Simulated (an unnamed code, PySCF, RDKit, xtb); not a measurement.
# C6H12Cl4Si4: ranking a sample of isomers, part 2 of 3

A sample of isomers of C6H12Cl4Si4 is drawn. Aim: find which of them has the lowest free energy at 298.15 K, then its properties. The sample is small against all isomers, and the most stable one of this formula need not be in it. One structure proposed beforehand is put among the starts (marked given), to see whether the search confirms or beats it.

xtb, the unnamed code and PySCF; isolated molecules.

### Step 6. After refinement

```csv
label,spin,r2SCAN-D4/def2-SVP (kcal/mol),"r2SCAN-D4/def2-SVP, relaxed (kcal/mol)",time
c948a,singlet,0.0,0.0,32 s
c160b,singlet,25.7,25.2,48 s
c723a,singlet,26.5,25.7,42 s
```

c948a: Some bond lengths: C1–Si11 1.878 Å, C3–Si11 1.878 Å, C5–Si11 1.878 Å, Cl7–Si11 2.087 Å, C1–Si12 1.878 Å, C2–Si12 1.878 Å, C6–Si12 1.878 Å, Cl8–Si12 2.087 Å, C2–Si13 1.878 Å, C3–Si13 1.878 Å, C4–Si13 1.878 Å, Cl9–Si13 2.087 Å, C4–Si14 1.878 Å, C5–Si14 1.878 Å, C6–Si14 1.878 Å, Cl10–Si14 2.087 Å. Some angles: C1–Si11–C3 108.9°, C1–Si11–C5 108.9°, C1–Si11–Cl7 110.0°, C3–Si11–C5 108.9°, C3–Si11–Cl7 110.0°, C5–Si11–Cl7 110.0°, Si11–C1–Si12 110.6°, Si11–C3–Si13 110.6°, Si11–C5–Si14 110.6°, C1–Si12–C2 108.9°.

c160b: Some bond lengths: C3–C4 1.571 Å, C1–Si11 1.896 Å, C4–Si11 1.941 Å, C5–Si11 1.892 Å, C1–Si12 1.874 Å, C2–Si12 1.881 Å, C6–Si12 1.884 Å, Cl8–Si12 2.090 Å, C2–Si13 1.879 Å, C3–Si13 1.888 Å, C5–Si13 1.874 Å, Cl9–Si13 2.084 Å, C4–Si14 1.861 Å, C6–Si14 1.867 Å, Cl7–Si14 2.084 Å, Cl10–Si14 2.077 Å. Some angles: C3–C4–Si11 110.1°, C3–C4–Si14 111.2°, Si11–C4–Si14 111.0°, C4–C3–Si13 107.4°, C1–Si11–C4 110.1°, C1–Si11–C5 105.9°, C4–Si11–C5 100.5°, Si11–C1–Si12 109.2°, Si11–C5–Si13 98.7°, C1–Si12–C2 110.2°.

c723a: Some bond lengths: C3–C4 1.574 Å, C1–Si11 1.881 Å, C4–Si11 1.876 Å, Cl7–Si11 2.090 Å, C1–Si12 1.879 Å, C2–Si12 1.884 Å, C6–Si12 1.881 Å, Cl8–Si12 2.089 Å, C2–Si13 1.877 Å, C3–Si13 1.891 Å, C5–Si13 1.876 Å, Cl9–Si13 2.082 Å, C4–Si14 1.919 Å, C5–Si14 1.881 Å, C6–Si14 1.880 Å, Cl10–Si14 2.077 Å. Some angles: C3–C4–Si11 109.8°, C3–C4–Si14 109.6°, Si11–C4–Si14 112.4°, C4–C3–Si13 107.7°, C1–Si11–C4 110.5°, C1–Si11–Cl7 107.9°, C4–Si11–Cl7 108.0°, Si11–C1–Si12 112.5°, C1–Si12–C2 110.0°, C1–Si12–C6 108.9°.

### Step 7. Vibrations and thermal terms

The lowest few in one piece go on as finalists. In this search the thermal terms come from GFN2-xTB at its own nearest minimum. The first, c948a:

Input file start.xyz:

```xyz
26
c948a
C     -1.205200     1.702413    -0.567485
C      1.253111     0.309079    -1.734056
C     -1.284558    -1.295737    -1.159191
C      1.205210    -1.702424     0.567437
C     -1.253055    -0.309111     1.734084
C      1.284499     1.295786     1.159212
Cl    -3.976718     0.103719     0.007996
Cl     1.415688     3.513940    -1.213749
Cl     1.246996    -2.857144    -2.471204
Cl     1.314035    -0.760507     3.676964
Si    -1.890204     0.049287     0.003769
Si     0.672902     1.670240    -0.576910
Si     0.592749    -1.358047    -1.174595
Si     0.624564    -0.361476     1.747734
H     -1.581291     1.934260    -1.580273
H     -1.563044     2.507260     0.099676
H      0.911885     0.521275    -2.763362
H      2.357489     0.285106    -1.760697
H     -1.661767    -1.106270    -2.180343
H     -1.689568    -2.274277    -0.843978
H      2.308908    -1.754860     0.573304
H      0.835442    -2.686703     0.907145
H     -1.611576     0.467197     2.433901
H     -1.657630    -1.273685     2.090248
H      0.961822     2.094815     1.850854
H      2.389321     1.285885     1.173528
```

The run is started by

```
xtb start.xyz --gfn 2 --ohess tight
```

Standard output, shortened:

```text
[...]
         ::                     SUMMARY                     ::
         :::::::::::::::::::::::::::::::::::::::::::::::::::::
         :: total energy             -44.248650801689 Eh    ::
         :: gradient norm              0.000086215479 Eh/a0 ::
         :: HOMO-LUMO gap              5.824222495097 eV    ::
         ::.................................................::
         :: SCC energy               -44.617325321220 Eh    ::
         :: -> isotropic ES            0.088123446446 Eh    ::
         :: -> anisotropic ES          0.001311450471 Eh    ::
         :: -> anisotropic XC          0.009750342320 Eh    ::
         :: -> dispersion             -0.038105543504 Eh    ::
         :: repulsion energy           0.368674519530 Eh    ::
         :: add. restraining           0.000000000000 Eh    ::
         :: total charge              -0.000000000000 e     ::
         :::::::::::::::::::::::::::::::::::::::::::::::::::::
[...]
          | TOTAL ENERGY              -44.248650801699 Eh   |
          | TOTAL ENTHALPY            -44.057081006989 Eh   |
          | TOTAL FREE ENERGY         -44.121223713401 Eh   |
          | GRADIENT NORM               0.000086147573 Eh/α |
[...]
```

### Step 8. Zero-point energy and free-energy terms

As xtb prints them, at 298.15 K, with its own treatment of low modes:

```csv
label,SMILES,spin,point group,lowest mode (cm⁻¹),zero-point (kcal/mol),G − E (kcal/mol)
c948a,Cl[Si@]12C[Si@]3(Cl)C[Si@](Cl)(C1)C[Si@](Cl)(C2)C3,singlet,Td,79,107.9,80.0
c160b,Cl[Si]1(Cl)C[Si@@]2(Cl)C[Si@@H]3C[Si@@](Cl)(C[C@@H]31)C2,singlet,–,41,107.0,77.9
c723a,Cl[Si@@H]1C[Si@]2(Cl)C[Si@@]3(Cl)C[C@@H]1[Si@](Cl)(C3)C2,singlet,–,48,107.1,77.9
```

### Step 9. Last filter: a higher level

Each finalist gets a single point at PBE0-D4/def2-TZVP.

c948a, PBE0-D4/def2-TZVP:

Input file input.yaml:

```yaml
crystal:
  periodic: [false, false, false]
  atoms:
    - {symbol: C, position_ang: [-1.205200, 1.702413, -0.567485]}
    - {symbol: C, position_ang: [1.253111, 0.309079, -1.734056]}
    - {symbol: C, position_ang: [-1.284558, -1.295737, -1.159191]}
    - {symbol: C, position_ang: [1.205210, -1.702424, 0.567437]}
    - {symbol: C, position_ang: [-1.253055, -0.309111, 1.734084]}
    - {symbol: C, position_ang: [1.284499, 1.295786, 1.159212]}
    - {symbol: Cl, position_ang: [-3.976718, 0.103719, 0.007996]}
    - {symbol: Cl, position_ang: [1.415688, 3.513940, -1.213749]}
    - {symbol: Cl, position_ang: [1.246996, -2.857144, -2.471204]}
    - {symbol: Cl, position_ang: [1.314035, -0.760507, 3.676964]}
    - {symbol: Si, position_ang: [-1.890204, 0.049287, 0.003769]}
    - {symbol: Si, position_ang: [0.672902, 1.670240, -0.576910]}
    - {symbol: Si, position_ang: [0.592749, -1.358047, -1.174595]}
    - {symbol: Si, position_ang: [0.624564, -0.361476, 1.747734]}
    - {symbol: H, position_ang: [-1.581291, 1.934260, -1.580273]}
    - {symbol: H, position_ang: [-1.563044, 2.507260, 0.099676]}
    - {symbol: H, position_ang: [0.911885, 0.521275, -2.763362]}
    - {symbol: H, position_ang: [2.357489, 0.285106, -1.760697]}
    - {symbol: H, position_ang: [-1.661767, -1.106270, -2.180343]}
    - {symbol: H, position_ang: [-1.689568, -2.274277, -0.843978]}
    - {symbol: H, position_ang: [2.308908, -1.754860, 0.573304]}
    - {symbol: H, position_ang: [0.835442, -2.686703, 0.907145]}
    - {symbol: H, position_ang: [-1.611576, 0.467197, 2.433901]}
    - {symbol: H, position_ang: [-1.657630, -1.273685, 2.090248]}
    - {symbol: H, position_ang: [0.961822, 2.094815, 1.850854]}
    - {symbol: H, position_ang: [2.389321, 1.285885, 1.173528]}
basis:
  gaussian:
    orbitals: def2-TZVP
hamiltonian:
  xc: pbe0
  dispersion: d4
```

The run is started by

```
dft run input.yaml --threads 8 --pin off --max-ram 13920MiB --events-out events.jsonl --progress --plain --runs-dir runs
```

Standard output, shortened:

```text
Warning: RAYON_NUM_THREADS=8 ignored (pool sized by the plan → 8); use --threads N
Functional definition: PBE0
  name "PBE0"
[...]
3752 factors; their error is unknown
[...]
mean field -87997.38691877 eV, -3233.8443224937 hartree, gradient 8.4e-5 eV, S^2 0.000000; 0 other end points of the search recorded, 0 dependent functions left out
reference -87997.38696765 eV, -3233.8443242901 hartree; 86, 86 occupied and 468, 468 virtual orbitals, 3752 factors
Total energy: -87998.64461927 eV, -3233.8905421344 hartree
```

Run time: 18 s. Hardware: 8 threads of Intel Xeon Platinum 8375C at 2.90GHz (Ice Lake), shared host; peak memory 3.4 GiB.

### Step 10. c160b at PBE0-D4/def2-TZVP

Input file input.yaml:

```yaml
basis:
  gaussian:
    orbitals: def2-TZVP
crystal:
  periodic: [false, false, false]
  atoms:
    - {symbol: C, position_ang: [-1.005731, 0.694254, 1.324602]}
    - {symbol: C, position_ang: [-0.691935, -2.140730, 2.485421]}
    - {symbol: C, position_ang: [1.131889, -2.387313, -0.039800]}
    - {symbol: C, position_ang: [1.167541, -0.846689, -0.345140]}
    - {symbol: C, position_ang: [-1.646141, -1.722129, -0.378161]}
    - {symbol: C, position_ang: [1.634069, -0.118191, 2.627761]}
    - {symbol: Cl, position_ang: [2.220806, 2.074177, 0.357215]}
    - {symbol: Cl, position_ang: [-0.917686, 0.317728, 4.562871]}
    - {symbol: Cl, position_ang: [-0.960413, -4.816116, 0.664183]}
    - {symbol: Cl, position_ang: [4.209411, -0.611830, 0.735104]}
    - {symbol: Si, position_ang: [-0.633425, -0.124081, -0.345115]}
    - {symbol: Si, position_ang: [-0.236923, -0.327363, 2.695118]}
    - {symbol: Si, position_ang: [-0.551837, -2.773499, 0.722078]}
    - {symbol: Si, position_ang: [2.246988, 0.055457, 0.872882]}
    - {symbol: H, position_ang: [-0.853432, 0.798762, -1.496048]}
    - {symbol: H, position_ang: [-0.610632, 1.724096, 1.368917]}
    - {symbol: H, position_ang: [-2.101182, 0.756486, 1.452978]}
    - {symbol: H, position_ang: [-1.742647, -2.273081, 2.804705]}
    - {symbol: H, position_ang: [-0.078768, -2.754439, 3.169462]}
    - {symbol: H, position_ang: [1.985059, -2.726853, 0.575338]}
    - {symbol: H, position_ang: [1.209179, -2.957528, -0.981828]}
    - {symbol: H, position_ang: [1.601705, -0.660641, -1.344699]}
    - {symbol: H, position_ang: [-1.682715, -2.152527, -1.394486]}
    - {symbol: H, position_ang: [-2.678958, -1.594528, -0.015435]}
    - {symbol: H, position_ang: [1.929738, 0.785890, 3.187768]}
    - {symbol: H, position_ang: [2.126905, -0.974581, 3.120081]}
magnetization:
  spin_polarized: false
hamiltonian:
  xc: pbe0
  dispersion: d4
```

The run is started by

```
dft run input.yaml --threads 8 --pin off --max-ram 13920MiB --events-out events.jsonl --progress --plain --runs-dir runs
```

Standard output, shortened:

```text
Warning: RAYON_NUM_THREADS=8 ignored (pool sized by the plan → 8); use --threads N
Functional definition: PBE0
  name "PBE0"
[...]
3752 factors; their error is unknown
[...]
mean field -87996.19822072 eV, -3233.8006386461 hartree, gradient 4.5e-5 eV, S^2 0.000000; 0 other end points of the search recorded, 0 dependent functions left out
reference -87996.19826912 eV, -3233.8006404249 hartree; 86, 86 occupied and 468, 468 virtual orbitals, 3752 factors
Total energy: -87997.47359697 eV, -3233.8475078588 hartree
```

It took 18 s on 8 threads of Intel Xeon Platinum 8375C at 2.90GHz (Ice Lake), shared host; peak memory 3.4 GiB.

### Step 11. Free energies and the winner

Energies in kcal/mol from c948a; G adds the thermal terms to the PBE0-D4/def2-TZVP energy. The columns left of the relaxed level are at the tight-binding geometries.

```csv
label,SMILES,spin,GFN2-xTB,HF/STO-3G,r2SCAN-D4/def2-SVP,"r2SCAN-D4/def2-SVP, relaxed",PBE0-D4/def2-TZVP,G,share at equilibrium
c948a,Cl[Si@]12C[Si@]3(Cl)C[Si@](Cl)(C1)C[Si@](Cl)(C2)C3,singlet,0.0,0.0,0.0,0.0,0.0,0.0,100.0 %
c723a,Cl[Si@@H]1C[Si@]2(Cl)C[Si@@]3(Cl)C[C@@H]1[Si@](Cl)(C3)C2,singlet,3.4,28.7,26.5,25.7,27.0,24.9,< 0.1 %
c160b,Cl[Si]1(Cl)C[Si@@]2(Cl)C[Si@@H]3C[Si@@](Cl)(C[C@@H]31)C2,singlet,6.7,29.5,25.7,25.2,27.0,24.9,< 0.1 %
```

Lowest found: c948a, `Cl[Si@]12C[Si@]3(Cl)C[Si@](Cl)(C1)C[Si@](Cl)(C2)C3`, a singlet of point group Td. Some bond lengths: C1–Si11 1.878 Å, C3–Si11 1.878 Å, C5–Si11 1.878 Å, Cl7–Si11 2.087 Å, C1–Si12 1.878 Å, C2–Si12 1.878 Å, C6–Si12 1.878 Å, Cl8–Si12 2.087 Å, C2–Si13 1.878 Å, C3–Si13 1.878 Å, C4–Si13 1.878 Å, Cl9–Si13 2.087 Å, C4–Si14 1.878 Å, C5–Si14 1.878 Å, C6–Si14 1.878 Å, Cl10–Si14 2.087 Å. Some angles: C1–Si11–C3 108.9°, C1–Si11–C5 108.9°, C1–Si11–Cl7 110.0°, C3–Si11–C5 108.9°, C3–Si11–Cl7 110.0°, C5–Si11–Cl7 110.0°, Si11–C1–Si12 110.6°, Si11–C3–Si13 110.6°, Si11–C5–Si14 110.6°, C1–Si12–C2 108.9°.

```xyz
26

C    -1.2052    1.7024   -0.5675
C     1.2531    0.3091   -1.7341
C    -1.2846   -1.2957   -1.1592
C     1.2052   -1.7024    0.5674
C    -1.2531   -0.3091    1.7341
C     1.2845    1.2958    1.1592
Cl   -3.9767    0.1037    0.0080
Cl    1.4157    3.5139   -1.2137
Cl    1.2470   -2.8571   -2.4712
Cl    1.3140   -0.7605    3.6770
Si   -1.8902    0.0493    0.0038
Si    0.6729    1.6702   -0.5769
Si    0.5927   -1.3580   -1.1746
Si    0.6246   -0.3615    1.7477
H    -1.5813    1.9343   -1.5803
H    -1.5630    2.5073    0.0997
H     0.9119    0.5213   -2.7634
H     2.3575    0.2851   -1.7607
H    -1.6618   -1.1063   -2.1803
H    -1.6896   -2.2743   -0.8440
H     2.3089   -1.7549    0.5733
H     0.8354   -2.6867    0.9071
H    -1.6116    0.4672    2.4339
H    -1.6576   -1.2737    2.0902
H     0.9618    2.0948    1.8509
H     2.3893    1.2859    1.1735
```

### Step 12. Density, orbitals and dipole (PBE0/def2-SVP)

Input file input.yaml:

```yaml
crystal:
  periodic: [false, false, false]
  atoms:
    - {symbol: C, position_ang: [-1.205200, 1.702413, -0.567485]}
    - {symbol: C, position_ang: [1.253111, 0.309079, -1.734056]}
    - {symbol: C, position_ang: [-1.284558, -1.295737, -1.159191]}
    - {symbol: C, position_ang: [1.205210, -1.702424, 0.567437]}
    - {symbol: C, position_ang: [-1.253055, -0.309111, 1.734084]}
    - {symbol: C, position_ang: [1.284499, 1.295786, 1.159212]}
    - {symbol: Cl, position_ang: [-3.976718, 0.103719, 0.007996]}
    - {symbol: Cl, position_ang: [1.415688, 3.513940, -1.213749]}
    - {symbol: Cl, position_ang: [1.246996, -2.857144, -2.471204]}
    - {symbol: Cl, position_ang: [1.314035, -0.760507, 3.676964]}
    - {symbol: Si, position_ang: [-1.890204, 0.049287, 0.003769]}
    - {symbol: Si, position_ang: [0.672902, 1.670240, -0.576910]}
    - {symbol: Si, position_ang: [0.592749, -1.358047, -1.174595]}
    - {symbol: Si, position_ang: [0.624564, -0.361476, 1.747734]}
    - {symbol: H, position_ang: [-1.581291, 1.934260, -1.580273]}
    - {symbol: H, position_ang: [-1.563044, 2.507260, 0.099676]}
    - {symbol: H, position_ang: [0.911885, 0.521275, -2.763362]}
    - {symbol: H, position_ang: [2.357489, 0.285106, -1.760697]}
    - {symbol: H, position_ang: [-1.661767, -1.106270, -2.180343]}
    - {symbol: H, position_ang: [-1.689568, -2.274277, -0.843978]}
    - {symbol: H, position_ang: [2.308908, -1.754860, 0.573304]}
    - {symbol: H, position_ang: [0.835442, -2.686703, 0.907145]}
    - {symbol: H, position_ang: [-1.611576, 0.467197, 2.433901]}
    - {symbol: H, position_ang: [-1.657630, -1.273685, 2.090248]}
    - {symbol: H, position_ang: [0.961822, 2.094815, 1.850854]}
    - {symbol: H, position_ang: [2.389321, 1.285885, 1.173528]}
basis:
  gaussian: {orbitals: def2-SVP}
hamiltonian: {xc: pbe0}
output: {forces: true, orbitals: {seedname: orbitals}}
```

The run is started by

```
dft run input.yaml --threads 8 --pin off --max-ram 13920MiB --events-out events.jsonl --progress --plain --runs-dir runs
```

Standard output, shortened:

```text
Warning: RAYON_NUM_THREADS=8 ignored (pool sized by the plan → 8); use --threads N
Functional definition: PBE0
  name "PBE0"
[...]
2808 factors; integrals over basis functions are off by at most 1.2e-3 eV
[...]
mean field -87962.10400839 eV, -3232.5476994529 hartree, gradient 1.2e-5 eV, S^2 0.000000; 0 other end points of the search recorded, 0 dependent functions left out
[...]
Atom 21 at     0.835442    -2.686703     0.907145 Å, force     0.003592     0.043950    -0.015052 eV/Å
Atom 22 at    -1.611576     0.467197     2.433901 Å, force     0.020463    -0.023101    -0.034925 eV/Å
Atom 23 at    -1.657630    -1.273685     2.090248 Å, force     0.021962     0.033577    -0.023724 eV/Å
Atom 24 at     0.961822     2.094815     1.850854 Å, force     0.001536    -0.035081    -0.030632 eV/Å
Atom 25 at     2.389321     1.285885     1.173528 Å, force    -0.044961    -0.008770    -0.008597 eV/Å
Dipole moment:     0.000005    -0.000002    -0.000005 e Å
```

Wall time 8.7 s (8 threads of Intel Xeon Platinum 8375C at 2.90GHz (Ice Lake), shared host); peak memory 1.6 GiB.

### Step 13. Electronic excitations (TD-PBE0/def2-SVPD)

An in-house driver calls PySCF's response routines at TD-PBE0/def2-SVPD; it has no typed input.

Standard output:

```text
coarse grid: 26952 points
cycle   1  E = -3232.0995615027  dE =  1.639e+00  |g| = 7.483e-01  |ddm| = 9.229e+00
cycle   2  E = -3232.1027086723  dE = -3.147e-03  |g| = 7.364e-01  |ddm| = 2.803e+00
cycle   3  E = -3232.2450850012  dE = -1.424e-01  |g| = 3.992e-02  |ddm| = 1.368e+00
cycle   4  E = -3232.2452821384  dE = -1.971e-04  |g| = 3.112e-02  |ddm| = 1.196e-01
cycle   5  E = -3232.2455434781  dE = -2.613e-04  |g| = 5.824e-03  |ddm| = 6.725e-02
cycle   6  E = -3232.2455532108  dE = -9.733e-06  |g| = 1.184e-03  |ddm| = 1.814e-02
final grid: 226400 points
cycle   7  E = -3232.6006209666  dE = -5.899e-05  |g| = 8.170e-03  |ddm| = 1.895e-01
cycle   8  E = -3232.6006152555  dE =  5.711e-06  |g| = 9.492e-03  |ddm| = 2.797e-02
cycle   9  E = -3232.6006383644  dE = -2.311e-05  |g| = 1.183e-03  |ddm| = 1.391e-02
cycle  10  E = -3232.6006387634  dE = -3.990e-07  |g| = 1.409e-04  |ddm| = 2.809e-03
cycle  11  E = -3232.6006387689  dE = -5.562e-09  |g| = 5.133e-05  |ddm| = 5.557e-04
cycle  12  E = -3232.6006387697  dE = -7.449e-10  |g| = 4.595e-06  |ddm| = 1.443e-04
converged SCF energy = -3232.6006387697

Static polarisability (au): isotropic 210.621, principal 210.619 210.622 210.622

Singlet excitations
state   eV       nm        f      main configurations
  1   6.1153    202.7   0.00000   H->L 0.63, H-1->L 0.35
  2   6.1154    202.7   0.00000   H-1->L 0.63, H->L 0.35
  3   6.1154    202.7   0.00000   H-2->L 0.98
  4   6.7744    183.0   0.05937   H-3->L 0.57, H-5->L 0.36
  5   6.7744    183.0   0.05939   H-5->L 0.46, H-3->L 0.40, H-4->L 0.11
  6   6.7745    183.0   0.05939   H-4->L 0.82, H-5->L 0.15
  7   7.1641    173.1   0.00000   H-6->L 0.56, H-7->L 0.28
  8   7.1641    173.1   0.00000   H-7->L 0.56, H-6->L 0.28

Triplet excitations (Tamm-Dancoff, eV): 5.8887 5.8888 5.8888
```

The roots found:

```csv
excited state,energy (eV),strength
1,6.115,0.0000
2,6.115,0.0000
3,6.115,0.0000
4,6.774,0.0594
5,6.774,0.0594
6,6.774,0.0594
7,7.164,0.0000
8,7.164,0.0000
```

[end of part 2 of 3]
